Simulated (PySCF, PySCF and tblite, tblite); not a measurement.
# C₅H₈O₃Se: a path driven as rotation about a bond, and NMR exchange, part 2 of 3

PySCF and tblite. Atoms count from 0. Earlier steps stand in the parts before.

### 7 Shieldings, saddle of leg 1: PBE/pcSseg-1

What the job is given:

```
{"job": {"kind": "nmr", "xc": "PBE", "basis": "pcSseg-1", "pop": false}, "charge": 0, "multiplicity": 1}
C      0.323375    -2.434503     0.188724
C      0.782979    -1.190512     0.155809
O      0.109975    -0.044010    -0.097469
C     -1.273152    -0.118044    -0.312449
C     -1.820477     1.296479    -0.437541
O     -1.206455     2.288069    -0.214463
O     -3.151362     1.307468    -0.761228
Se     2.627300    -0.769419     0.447999
C      2.488456     1.156908     0.716437
H      0.999066    -3.239444     0.412553
H     -0.702688    -2.692934    -0.003472
H     -1.505380    -0.691346    -1.222542
H     -1.785310    -0.600343     0.534042
H     -3.311790     1.243873    -1.706975
H      2.081464     1.618963    -0.177513
H      1.846928     1.355027     1.570069
H      3.497071     1.513769     0.908019
```

Log:

```text
coarse grid: 68552 points
cycle   1  E = -2821.0953815041  dE =  3.633e-01  |g| = 1.477e+00  |ddm| = 3.965e+00
cycle   2  E = -2819.8203143393  dE =  1.275e+00  |g| = 2.820e+00  |ddm| = 3.371e+00
cycle   3  E = -2821.2825754295  dE = -1.462e+00  |g| = 7.808e-01  |ddm| = 2.935e+00
cycle   4  E = -2821.3846345338  dE = -1.021e-01  |g| = 2.907e-01  |ddm| = 6.465e-01
cycle   5  E = -2821.3982137076  dE = -1.358e-02  |g| = 9.653e-02  |ddm| = 2.654e-01
cycle   6  E = -2821.3998118874  dE = -1.598e-03  |g| = 4.323e-02  |ddm| = 1.143e-01
cycle   7  E = -2821.4002505246  dE = -4.386e-04  |g| = 1.419e-02  |ddm| = 4.908e-02
cycle   8  E = -2821.4002920027  dE = -4.148e-05  |g| = 3.679e-03  |ddm| = 1.185e-02
cycle   9  E = -2821.4002949949  dE = -2.992e-06  |g| = 1.294e-03  |ddm| = 4.911e-03
final grid: 145720 points
cycle  10  E = -2821.4003721122  dE =  1.351e-06  |g| = 2.724e-03  |ddm| = 4.771e-03
cycle  11  E = -2821.4003645373  dE =  7.575e-06  |g| = 6.282e-03  |ddm| = 8.976e-03
cycle  12  E = -2821.4003738164  dE = -9.279e-06  |g| = 8.392e-04  |ddm| = 5.954e-03
cycle  13  E = -2821.4003739678  dE = -1.514e-07  |g| = 1.078e-04  |ddm| = 7.786e-04
cycle  14  E = -2821.4003739704  dE = -2.614e-09  |g| = 3.512e-05  |ddm| = 1.130e-04
cycle  15  E = -2821.4003739706  dE = -2.192e-10  |g| = 9.435e-06  |ddm| = 3.297e-05
converged SCF energy = -2821.4003739706

GIAO shielding tensors (ppm)
atom      isotropic    diamagn.    paramagn.     s11        s22        s33       span
  0 C      104.395     255.762    -151.368     21.539    128.022    163.622    142.083
  1 C       13.121     250.936    -237.815    -72.849     34.859     77.355    150.204
  2 O      181.191     405.703    -224.512    100.390    211.795    231.389    130.999
  3 C      111.916     250.073    -138.157     83.131     97.058    155.558     72.428
  4 C        7.880     251.982    -244.101    -99.560     55.418     67.784    167.343
  5 O     -197.210     404.806    -602.016   -539.977   -332.549    280.896    820.873
  6 O      170.406     390.680    -220.275     71.853    190.520    248.845    176.992
  7 Se    1412.673    2997.164   -1584.491   1004.753   1171.293   2061.974   1057.222
  8 C      166.259     247.921     -81.662    149.110    169.195    180.471     31.361
  9 H       27.472      30.197      -2.725     23.923     26.502     31.991      8.068
 10 H       27.514      32.389      -4.876     23.954     24.956     33.630      9.676
 11 H       27.332      32.090      -4.758     23.257     26.092     32.648      9.392
 12 H       27.055      31.290      -4.235     23.385     26.165     31.615      8.229
 13 H       28.217      30.120      -1.903     22.605     24.262     37.784     15.179
 14 H       28.738      31.451      -2.713     23.322     26.921     35.970     12.648
 15 H       29.031      31.067      -2.036     24.212     26.391     36.490     12.278
 16 H       30.169      27.835       2.334     24.704     27.015     38.786     14.082
```

It took 56 s on 1 thread of Arm Neoverse V2, shared host; peak memory 0.87 GiB.

Key values: HOMO -4.85 eV, LUMO -1.83 eV; dipole 2.71 D.

The fields below are evaluated on a grid from the run's orbitals.

Frontier orbitals at PBE/pcSseg-1, with the share of their density that lies nearest to each atom:

```
orbital  energy (eV)                    lies on
   HOMO        -4.85          Se7 60 %; C0 19 %
   LUMO        -1.83  C4 45 %; O5 31 %; H13 7 %
```

ELF in a plane through or near 11 of the atoms.

Ten even steps from '0' (0.00) to '9' (1.00):
```
0000000000000000000000000000
0000000000000000000000000000
0000000000000000000000000000
0000000000000000000000000000
0000001000000013565200000000
0000399612210058887200000000
0000999955630068646116310000
0000799832620004773578610000
0000015635303720443753620000
0000013677107874696378510000
0000365252646677513013100000
0001588223823523574100000000
0000478863456710021000000000
0000135410252277100000000000
0000000003992399920000000000
0000000019998599930000000000
0000000007994013100000000000
0000000000100000000000000000
0000000000000000000000000000
0000000000000000000000000000
```
The map spans 12.7 Å across and 11.5 Å up, centred on the molecule. Atoms in the plane (x, y in Å): C0 (-0.6, -2.4), C1 (-0.9, -1.1), O2 (-0.1, 0.0), C3 (1.3, -0.2), C4 (2.0, 1.1), O5 (1.4, 2.2), O6 (3.3, 1.0), C8 (-2.5, 1.4), H9 (-1.4, -3.1), H10 (0.4, -2.7), H16 (-3.5, 1.8).

log10 of the density (e/Å³) in the same plane.

Ten even steps from ' ' (-4.0) to '@' (1.6):
```
                                                        
                                                        
                                                        
            ........        ..::::::::..                
        ..::----------::..::--==++++====::..            
      ..--==++++++++==------++**####**++==----::        
    ..::==++********++==----++##%%%%##++++++==--::      
    ..::==++####@@##**++====++**############**++--..    
    ..::--==****####**++++**++++**##%%##%%%%##++--::    
    ..::--==****##**++++**%%##**####****####**==--..    
    ..--==++**%%@@##****##%%####@@##**++======--..      
    ..--==++**##%%####%%%%##********++==----::..        
    ..::--==++********######++++++++==--::..            
      ..::--========**##%%##**++====--::..              
        ..::------++**########**++==::..                
            ..::--++**##******++==--..                  
              ..::--==++======--::..                    
                ..::::--::::::....                      
                      ....                              
                                                        
```
The map spans 12.7 Å across and 11.5 Å up, centred on the molecule. Atoms in the plane (x, y in Å): C0 (-0.6, -2.4), C1 (-0.9, -1.1), O2 (-0.1, 0.0), C3 (1.3, -0.2), C4 (2.0, 1.1), O5 (1.4, 2.2), O6 (3.3, 1.0), C8 (-2.5, 1.4), H9 (-1.4, -3.1), H10 (0.4, -2.7), H16 (-3.5, 1.8).

On the surface of density 0.002 e/bohr³ the electrostatic potential runs from -1.33 V near O5 to 2.84 V near H13.

### 8 Shieldings, end: PBE/pcSseg-1

What the job is given:

```
{"job": {"kind": "nmr", "xc": "PBE", "basis": "pcSseg-1", "pop": false}, "charge": 0, "multiplicity": 1}
C      0.285242    -2.410234     0.401358
C      0.745109    -1.169498     0.503016
O      0.090073    -0.003969     0.296483
C     -1.258726    -0.053498    -0.076941
C     -1.752152     1.386260    -0.243284
O     -1.074652     2.350495    -0.083747
O     -3.046455     1.479990    -0.593901
Se     2.555626    -0.783460     0.986154
C      2.474654     1.161995     1.067976
H      0.944594    -3.234157     0.603911
H     -0.725488    -2.648543     0.121356
H     -1.380993    -0.593202    -1.030187
H     -1.859772    -0.559345     0.696163
H     -3.489718     0.627397    -0.692234
H      2.174533     1.552672     0.100657
H      1.763368     1.461998     1.831535
H      3.475354     1.499314     1.325032
```

Log:

```text
coarse grid: 68552 points
cycle   1  E = -2821.1050648635  dE =  3.780e-01  |g| = 1.473e+00  |ddm| = 3.968e+00
cycle   2  E = -2819.5394260055  dE =  1.566e+00  |g| = 3.005e+00  |ddm| = 3.958e+00
cycle   3  E = -2821.2470154162  dE = -1.708e+00  |g| = 9.145e-01  |ddm| = 3.616e+00
cycle   4  E = -2821.3918647290  dE = -1.448e-01  |g| = 3.197e-01  |ddm| = 7.586e-01
cycle   5  E = -2821.4076410784  dE = -1.578e-02  |g| = 1.233e-01  |ddm| = 2.778e-01
cycle   6  E = -2821.4099790065  dE = -2.338e-03  |g| = 5.484e-02  |ddm| = 1.336e-01
cycle   7  E = -2821.4106441726  dE = -6.652e-04  |g| = 1.783e-02  |ddm| = 6.271e-02
cycle   8  E = -2821.4107071365  dE = -6.296e-05  |g| = 5.365e-03  |ddm| = 1.553e-02
cycle   9  E = -2821.4107146055  dE = -7.469e-06  |g| = 1.579e-03  |ddm| = 7.642e-03
final grid: 145720 points
cycle  10  E = -2821.4107729590  dE =  2.256e-06  |g| = 3.315e-03  |ddm| = 5.859e-03
cycle  11  E = -2821.4107593597  dE =  1.360e-05  |g| = 7.859e-03  |ddm| = 1.165e-02
cycle  12  E = -2821.4107756983  dE = -1.634e-05  |g| = 1.157e-03  |ddm| = 7.969e-03
cycle  13  E = -2821.4107759797  dE = -2.814e-07  |g| = 1.200e-04  |ddm| = 1.090e-03
cycle  14  E = -2821.4107759834  dE = -3.715e-09  |g| = 2.230e-05  |ddm| = 1.506e-04
cycle  15  E = -2821.4107759835  dE = -9.095e-11  |g| = 6.394e-06  |ddm| = 2.115e-05
converged SCF energy = -2821.4107759835

GIAO shielding tensors (ppm)
atom      isotropic    diamagn.    paramagn.     s11        s22        s33       span
  0 C      105.908     256.073    -150.165     23.461    131.132    163.131    139.669
  1 C       13.104     251.017    -237.914    -73.325     34.304     78.333    151.658
  2 O      184.146     405.249    -221.103    103.344    222.301    226.794    123.450
  3 C      115.231     252.314    -137.082     90.196     96.617    158.881     68.685
  4 C       17.842     253.374    -235.532    -79.996     63.178     70.343    150.338
  5 O     -111.461     404.440    -515.901   -423.886   -208.456    297.959    721.845
  6 O      124.997     388.524    -263.527    -42.979    190.321    227.650    270.629
  7 Se    1412.443    2997.217   -1584.775   1005.942   1161.355   2070.032   1064.090
  8 C      166.341     247.699     -81.358    149.801    169.529    179.694     29.894
  9 H       27.560      30.290      -2.730     24.040     26.631     32.010      7.970
 10 H       27.648      32.871      -5.223     24.176     24.977     33.790      9.614
 11 H       27.415      33.454      -6.039     23.484     26.454     32.307      8.824
 12 H       27.413      32.571      -5.158     23.459     26.457     32.322      8.862
 13 H       25.823      31.803      -5.980     21.492     25.032     30.946      9.454
 14 H       28.766      31.493      -2.728     23.557     26.686     36.054     12.497
 15 H       28.954      30.794      -1.840     24.068     26.448     36.346     12.278
 16 H       30.175      27.642       2.533     24.690     27.028     38.808     14.118
```

Wall time 46 s (1 thread of Arm Neoverse V2, shared host); peak memory 0.88 GiB.

In short: HOMO -4.87 eV, LUMO -1.21 eV; dipole 3.37 D.

### 9 Kinetics and line shapes

What the job is given:

```
{"job": {"smiles": "C=C(OCC(=O)O)[Se]C", "charge": 0, "mult": 1, "motion": "rotation", "what": "ester", "atoms": [4, 6], "drives": [{"terms": [["t", [3, 4, 6, 13], 0.5], ["t", [5, 4, 6, 13], 0.5]], "by": 180, "n": 12}], "study": "path", "level": {"kind": "nmr", "xc": "PBE", "basis": "pcSseg-1"}, "fields": [80, 270, 500], "first": 3, "seed": 561, "kind": "path"}, "charge": 0, "multiplicity": 1}
C      0.375110    -2.477017     0.519806
C      0.797971    -1.219590     0.527920
O      0.101996    -0.088829     0.272118
C     -1.254011    -0.207385    -0.061101
C     -1.808123     1.182272    -0.318652
O     -1.194329     2.206133    -0.266022
O     -3.109305     1.113716    -0.623189
Se     2.615845    -0.752820     0.906082
C      2.445966     1.185059     1.032923
H      1.066045    -3.266980     0.750690
H     -0.636342    -2.759175     0.288782
H     -1.392747    -0.812497    -0.968490
H     -1.829251    -0.670812     0.753038
H     -3.465802     2.001195    -0.791517
H      2.038813     1.572923     0.104464
H      1.793846     1.434856     1.864717
H      3.447319     1.570982     1.205603
```

Log:

```text
stationary points (kcal/mol above the start)
  n  kind          group   xTB      DFT    lowest mode
  0  minimum      C1       0.00     0.00      18.0
  1  saddle       C1      13.22    12.81    -573.2
  2  minimum      C1       6.94     6.21      10.9

GFN2-xTB energies: T/K, barrier G, reaction G (kcal/mol), k forward, k back (1/s)
 150.00    12.12     6.62   6.85e-06   2.99e+04
 200.00    12.14     6.60      0.227   3.66e+06
 250.00    12.16     6.57        122   6.78e+07
 298.15    12.19     6.54   7.25e+03   4.54e+08
 350.00    12.22     6.51   1.71e+05   1.98e+09
 400.00    12.26     6.47   1.67e+06   5.75e+09
 500.00    12.35     6.40   4.15e+07   2.59e+10

PBE/pcSseg-1 + D3(BJ) energies: T/K, barrier G, reaction G (kcal/mol), k forward, k back (1/s)
 150.00    11.70     5.89   2.78e-05   1.06e+04
 200.00    11.72     5.87       0.65   1.68e+06
 250.00    11.74     5.84        283   3.64e+07
 298.15    11.77     5.82   1.47e+04   2.69e+08
 350.00    11.80     5.78   3.11e+05   1.27e+09
 400.00    11.84     5.75   2.83e+06    3.9e+09
 500.00    11.94     5.67   6.32e+07    1.9e+10
```

Barriers by level (kcal/mol; entropies in cal/(mol K)). Zero-point and thermal terms come from xTB in every row. ΔG‡ leaves symmetry out; the rate counts one path; effective ΔG‡, where given, is the barrier that would give that rate by Eyring's equation alone:

```
                level    ΔE‡  with zero-point    ΔH‡   ΔS‡  ΔG‡ (298 K)  ΔE of reaction  k at 298 K (1/s)  effective ΔG‡
             GFN2-xTB  13.22            12.08  11.99  -0.7        12.19            6.94           7.2e+03          12.19
PBE/pcSseg-1 + D3(BJ)  12.81            11.67  11.57  -0.7        11.77            6.21           1.5e+04          11.77
```

Sites that the driver pairs across this motion, and where their lines would merge (no couplings; faster rotations or exchange between molecules can average them sooner):

```
nucleus        sites: shielding (ppm)  proton frequency (MHz)  spread (Hz)  coalescence (K)  lines at 298 K
    ¹⁷O  O5: -100.0; O5 (end): -111.5                     500          776        not given               –
    ¹³C      C4: 13.6; C4 (end): 17.8                     500          535        not given               –
    ¹⁷O    O2: 187.1; O2 (end): 184.1                     500          201        not given               –
   ⁷⁷Se    Se7: 1414; Se7 (end): 1412                     500          155        not given               –
     ¹H  H12: 27.11; H12 (end): 27.41                     500          152        not given               –
     ¹H  H11: 27.14; H11 (end): 27.41                     500          138        not given               –
     ¹H  H13: 25.55; H13 (end): 25.82                     500          138        not given               –
    ¹³C    C0: 105.1; C0 (end): 105.9                     500          102        not given               –
```

A dash: the driver gave no coalescence for this row (it judged the minor form too scarce).

Rows that set an atom against itself at the end compare its shielding in the two forms.

Lines of quadrupolar nuclei are broad, so their coalescence could hardly be seen.

### 10 Shieldings, start: PBE0/pcseg-1

What the job is given:

```
{"job": {"kind": "nmr", "xc": "PBE0", "basis": "pcseg-1", "pop": false}, "charge": 0, "multiplicity": 1}
C      0.375110    -2.477017     0.519806
C      0.797971    -1.219590     0.527920
O      0.101996    -0.088829     0.272118
C     -1.254011    -0.207385    -0.061101
C     -1.808123     1.182272    -0.318652
O     -1.194329     2.206133    -0.266022
O     -3.109305     1.113716    -0.623189
Se     2.615845    -0.752820     0.906082
C      2.445966     1.185059     1.032923
H      1.066045    -3.266980     0.750690
H     -0.636342    -2.759175     0.288782
H     -1.392747    -0.812497    -0.968490
H     -1.829251    -0.670812     0.753038
H     -3.465802     2.001195    -0.791517
H      2.038813     1.572923     0.104464
H      1.793846     1.434856     1.864717
H      3.447319     1.570982     1.205603
```

Log:

```text
coarse grid: 68552 points
cycle   1  E = -2821.2447832750  dE =  5.511e-01  |g| = 9.586e-01  |ddm| = 4.315e+00
cycle   2  E = -2820.8788224574  dE =  3.660e-01  |g| = 1.689e+00  |ddm| = 2.171e+00
cycle   3  E = -2821.4118143830  dE = -5.330e-01  |g| = 2.846e-01  |ddm| = 1.546e+00
cycle   4  E = -2821.4262094325  dE = -1.440e-02  |g| = 8.522e-02  |ddm| = 2.607e-01
cycle   5  E = -2821.4274963203  dE = -1.287e-03  |g| = 1.875e-02  |ddm| = 7.401e-02
cycle   6  E = -2821.4275742114  dE = -7.789e-05  |g| = 7.124e-03  |ddm| = 2.531e-02
cycle   7  E = -2821.4275851495  dE = -1.094e-05  |g| = 2.514e-03  |ddm| = 8.708e-03
cycle   8  E = -2821.4275864647  dE = -1.315e-06  |g| = 5.535e-04  |ddm| = 2.450e-03
final grid: 145720 points
cycle   9  E = -2821.4276445573  dE =  8.115e-08  |g| = 9.248e-04  |ddm| = 2.041e-03
cycle  10  E = -2821.4276441332  dE =  4.241e-07  |g| = 1.678e-03  |ddm| = 2.478e-03
cycle  11  E = -2821.4276447569  dE = -6.237e-07  |g| = 1.849e-04  |ddm| = 1.561e-03
cycle  12  E = -2821.4276447649  dE = -8.019e-09  |g| = 1.855e-05  |ddm| = 1.882e-04
cycle  13  E = -2821.4276447650  dE = -9.686e-11  |g| = 7.232e-06  |ddm| = 2.045e-05
converged SCF energy = -2821.4276447650

GIAO shielding tensors (ppm)
atom      isotropic    diamagn.    paramagn.     s11        s22        s33       span
  0 C      115.164     255.834    -140.669     32.051    137.595    175.847    143.795
  1 C       25.630     246.095    -220.466    -65.098     47.179     94.809    159.907
  2 O      212.956     405.980    -193.025    131.600    241.333    265.934    134.335
  3 C      127.630     246.992    -119.362    101.963    110.170    170.757     68.794
  4 C       25.502     251.460    -225.958    -75.488     68.306     83.687    159.176
  5 O      -75.319     404.015    -479.334   -327.966   -198.363    300.371    628.337
  6 O      151.868     389.477    -237.609      4.322    177.481    273.801    269.479
  7 Se    1521.545    2996.844   -1475.299   1107.004   1269.868   2187.762   1080.757
  8 C      180.513     245.629     -65.116    162.472    184.308    194.759     32.287
  9 H       27.581      29.827      -2.247     23.851     26.571     32.320      8.470
 10 H       27.637      31.850      -4.213     24.120     24.795     33.996      9.875
 11 H       27.504      30.811      -3.307     23.141     26.775     32.596      9.455
 12 H       27.478      30.243      -2.765     23.087     26.723     32.624      9.537
 13 H       25.824      28.451      -2.627     20.050     22.654     34.766     14.716
 14 H       28.831      30.578      -1.747     23.092     27.146     36.254     13.162
 15 H       29.211      29.865      -0.654     24.245     26.464     36.923     12.678
 16 H       30.299      27.822       2.477     24.499     27.070     39.327     14.828
```

Wall time 25 s (1 thread of Arm Neoverse V2, shared host); peak memory 0.87 GiB.

This run: HOMO -5.92 eV, LUMO -0.05 eV; dipole 2.76 D.

### 11 Single-point energy, saddle of leg 1: PBE0/pcseg-1

What the job is given:

```
{"job": {"kind": "sp", "xc": "PBE0", "basis": "pcseg-1", "pop": false}, "charge": 0, "multiplicity": 1}
C      0.323375    -2.434503     0.188724
C      0.782979    -1.190512     0.155809
O      0.109975    -0.044010    -0.097469
C     -1.273152    -0.118044    -0.312449
C     -1.820477     1.296479    -0.437541
O     -1.206455     2.288069    -0.214463
O     -3.151362     1.307468    -0.761228
Se     2.627300    -0.769419     0.447999
C      2.488456     1.156908     0.716437
H      0.999066    -3.239444     0.412553
H     -0.702688    -2.692934    -0.003472
H     -1.505380    -0.691346    -1.222542
H     -1.785310    -0.600343     0.534042
H     -3.311790     1.243873    -1.706975
H      2.081464     1.618963    -0.177513
H      1.846928     1.355027     1.570069
H      3.497071     1.513769     0.908019
```

Log:

```text
coarse grid: 68552 points
cycle   1  E = -2821.2093565337  dE =  5.465e-01  |g| = 9.918e-01  |ddm| = 4.305e+00
cycle   2  E = -2820.7826819245  dE =  4.267e-01  |g| = 1.796e+00  |ddm| = 2.203e+00
cycle   3  E = -2821.3929367257  dE = -6.103e-01  |g| = 2.673e-01  |ddm| = 1.568e+00
cycle   4  E = -2821.4054820472  dE = -1.255e-02  |g| = 8.982e-02  |ddm| = 2.561e-01
cycle   5  E = -2821.4069088918  dE = -1.427e-03  |g| = 1.896e-02  |ddm| = 7.797e-02
cycle   6  E = -2821.4069893804  dE = -8.049e-05  |g| = 7.578e-03  |ddm| = 2.644e-02
cycle   7  E = -2821.4070017706  dE = -1.239e-05  |g| = 2.691e-03  |ddm| = 9.069e-03
cycle   8  E = -2821.4070032522  dE = -1.482e-06  |g| = 6.440e-04  |ddm| = 2.564e-03
final grid: 145720 points
cycle   9  E = -2821.4070654941  dE =  1.465e-07  |g| = 1.123e-03  |ddm| = 2.179e-03
cycle  10  E = -2821.4070648253  dE =  6.688e-07  |g| = 2.113e-03  |ddm| = 2.924e-03
cycle  11  E = -2821.4070657780  dE = -9.528e-07  |g| = 1.954e-04  |ddm| = 1.848e-03
cycle  12  E = -2821.4070657875  dE = -9.422e-09  |g| = 1.856e-05  |ddm| = 2.055e-04
cycle  13  E = -2821.4070657875  dE = -6.139e-11  |g| = 7.470e-06  |ddm| = 2.106e-05
converged SCF energy = -2821.4070657875
```

It took 12 s on 1 thread of Arm Neoverse V2, shared host; peak memory 0.85 GiB.

Key values: HOMO -5.99 eV, LUMO -0.69 eV; dipole 2.89 D.

[end of part 2 of 3]
